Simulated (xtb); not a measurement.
# GFN2-xTB run of C3H5Se− (SMILES C=C(C)[Se-])

Aim: the vertical singlet–triplet gap of C3H5Se− at GFN2-xTB, from 2 runs. 

The calculation is run with xtb 6.7.1.

2 further runs of the same task are left out: 2 set aside as unsound or not needed.

## 1. The system as given

The species is C3H5Se− (9 atoms), meant as a singlet with charge -1. As SMILES, `C=C(C)[Se-]`. Geometry: a GFN2-xTB relaxation, a rough one for these elements and not checked as a minimum.

Bond lengths: C1–C2 1.327 Å, C2–C3 1.502 Å, C2–Se4 1.896 Å, C1–H5 1.076 Å, C1–H6 1.083 Å, C3–H7 1.092 Å, C3–H8 1.087 Å, C3–H9 1.092 Å. Some angles: C1–C2–C3 121.9°, C1–C2–Se4 121.7°, C3–C2–Se4 116.4°, C2–C1–H5 121.9°, C2–C1–H6 121.2°, C2–C3–H7 110.4°, C2–C3–H8 110.4°, C2–C3–H9 110.4°, H5–C1–H6 117.0°, H7–C3–H8 108.6°.

## 2. Energy and gradient at GFN2-xTB

File in.coord:

```
$coord angs
    -0.4227100     1.2699300    -0.3410500  C
    -0.1006900    -0.0085100    -0.4882400  C
     0.3721600    -0.8460800     0.6656900  C
    -0.2060900    -0.8757600    -2.1711500  Se
    -0.7611900     1.8694300    -1.1678500  H
    -0.3545100     1.7575900     0.6233400  H
    -0.3973500    -0.8970200     1.4391400  H
     0.5977600    -1.8560100     0.3329900  H
     1.2726200    -0.4135800     1.1071200  H
$end
```

Run with:

```bash
$ xtb in.coord --grad --json --chrg -1 --parallel 1 | tee xtb.out
```

Output:

```text
* xtb version 6.7.1
[...]
          :  # basis functions                  27          :
[...]
          :  # electrons                        24          :
[...]
          :  Hamiltonian                  GFN2-xTB          :
[...]
          :  net charge                         -1          :
          :  unpaired electrons                  0          :
[...]
   *** convergence criteria satisfied after 11 iterations ***
[...]
         ::                     SUMMARY                     ::
         :::::::::::::::::::::::::::::::::::::::::::::::::::::
         :: total energy             -12.357405850639 Eh    ::
         :: gradient norm              0.000440445202 Eh/a0 ::
         :: HOMO-LUMO gap              3.781632814596 eV    ::
         ::.................................................::
         :: SCC energy               -12.518284766851 Eh    ::
         :: -> isotropic ES            0.109182378846 Eh    ::
         :: -> anisotropic ES          0.007469494491 Eh    ::
         :: -> anisotropic XC          0.007376191117 Eh    ::
         :: -> dispersion             -0.005563614261 Eh    ::
         :: repulsion energy           0.160878916212 Eh    ::
         :: add. restraining           0.000000000000 Eh    ::
         :: total charge              -1.000000000000 e     ::
         :::::::::::::::::::::::::::::::::::::::::::::::::::::
[...]
        12        2.0000           -0.1801377              -4.9018 (HOMO)
        13                         -0.0411653              -1.1202 (LUMO)
[...]
     #   Z          covCN         q      C6AA      α(0)
     1   6 C        2.897    -0.116    30.932     9.119
     2   6 C        2.931     0.139    24.976     8.196
     3   6 C        3.788    -0.075    21.948     6.672
     4  34 Se       1.065    -0.984   261.626    28.343
     5   1 H        0.926     0.016     2.797     2.615
     6   1 H        0.925    -0.029     3.605     2.969
     7   1 H        0.924     0.003     3.005     2.711
     8   1 H        0.925     0.043     2.405     2.425
     9   1 H        0.924     0.003     3.012     2.714
[...]
molecular dipole:
                 x           y           z       tot (Debye)
 q only:        0.446       1.271       3.863
   full:        0.478       1.517       4.350      11.773
molecular quadrupole (traceless):
[...]
          | TOTAL ENERGY              -12.357405850639 Eh   |
          | GRADIENT NORM               0.000440445202 Eh/α |
          | HOMO-LUMO GAP               3.781632814596 eV   |
           -------------------------------------------------
[...]
```

Standard error:

```text
normal termination of xtb
```

Wall time 0.042 s (1 thread of Intel Xeon Platinum 8259CL at 2.50GHz (Skylake/Cascade Lake), shared host).

## 3. The triplet at the same level

File input.xyz:

```xyz
9

C     -0.42271000     1.26993000    -0.34105000
C     -0.10069000    -0.00851000    -0.48824000
C      0.37216000    -0.84608000     0.66569000
Se    -0.20609000    -0.87576000    -2.17115000
H     -0.76119000     1.86943000    -1.16785000
H     -0.35451000     1.75759000     0.62334000
H     -0.39735000    -0.89702000     1.43914000
H      0.59776000    -1.85601000     0.33299000
H      1.27262000    -0.41358000     1.10712000
```

Run with:

```bash
$ xtb input.xyz --grad --json --gfn 2 --chrg -1 --uhf 2 > xtb.out
```

Output:

```text
* xtb version 6.7.1
[...]
          :  # basis functions                  27          :
[...]
          :  # electrons                        24          :
[...]
          :  Hamiltonian                  GFN2-xTB          :
[...]
          :  net charge                         -1          :
          :  unpaired electrons                  2          :
[...]
   *** convergence criteria satisfied after 15 iterations ***
[...]
         ::                     SUMMARY                     ::
         :::::::::::::::::::::::::::::::::::::::::::::::::::::
         :: total energy             -12.199853034507 Eh    ::
         :: gradient norm              0.222910879011 Eh/a0 ::
         :: HOMO-LUMO gap              0.535992351684 eV    ::
         ::.................................................::
         :: SCC energy               -12.360731950720 Eh    ::
         :: -> isotropic ES            0.104926488179 Eh    ::
         :: -> anisotropic ES          0.006711560186 Eh    ::
         :: -> anisotropic XC          0.005135779914 Eh    ::
         :: -> dispersion             -0.005894546972 Eh    ::
         :: repulsion energy           0.160878916212 Eh    ::
         :: add. restraining           0.000000000000 Eh    ::
         :: total charge              -1.000000000000 e     ::
         :::::::::::::::::::::::::::::::::::::::::::::::::::::
[...]
        13        1.0000           -0.0016611              -0.0452 (HOMO)
        14        0.0000            0.0180362               0.4908 (LUMO)
[...]
     #   Z          covCN         q      C6AA      α(0)
     1   6 C        2.897    -0.139    31.573     9.213
     2   6 C        2.931     0.020    27.565     8.610
     3   6 C        3.788    -0.066    21.779     6.647
     4  34 Se       1.065    -0.710   251.344    27.780
     5   1 H        0.926    -0.026     3.545     2.944
     6   1 H        0.925    -0.055     4.213     3.210
     7   1 H        0.924    -0.018     3.393     2.880
     8   1 H        0.925     0.013     2.838     2.635
     9   1 H        0.924    -0.019     3.401     2.884
[...]
molecular dipole:
                 x           y           z       tot (Debye)
 q only:        0.395       0.672       2.815
   full:        0.446       0.828       3.248       8.594
molecular quadrupole (traceless):
[...]
          | TOTAL ENERGY              -12.199853034507 Eh   |
          | GRADIENT NORM               0.222910879011 Eh/α |
          | HOMO-LUMO GAP               0.535992351684 eV   |
           -------------------------------------------------
[...]
```

Standard error:

```text
normal termination of xtb
```

Run time: 0.042 s. Hardware: 1 thread of Intel Xeon Platinum 8259CL at 2.50GHz (Skylake/Cascade Lake), shared host.

## 4. Outcome

At GFN2-xTB:

```
                                        quantity          value
                           singlet: total energy   -12.35741 Eh
                            singlet: HOMO energy       -4.90 eV
                            singlet: LUMO energy       -1.12 eV
                          singlet: HOMO–LUMO gap        3.78 eV
                      singlet: dispersion energy  -14.61 kJ/mol
               singlet: largest force on an atom     0.017 eV/Å
         singlet: mean polarisability (D4 model)     65.8 bohr³
                           triplet: total energy   -12.19985 Eh
            triplet: HOMO energy (partly filled)       -0.05 eV
                            triplet: LUMO energy        0.49 eV
                      triplet: dispersion energy  -15.48 kJ/mol
               triplet: largest force on an atom     8.252 eV/Å
         triplet: mean polarisability (D4 model)     66.8 bohr³
vertical energy of the triplet above the singlet       4.287 eV
```

The method runs without spin polarisation, so open shells lack the exchange term that lowers high spin: such gaps come out too high and can have the wrong sign. At this shape the triplet lies 4.29 eV (99 kcal/mol) above the singlet. For an anion a state so high probably lies above electron detachment. Mulliken charges (singlet) run from -0.98 on Se4 to +0.14 on C2.
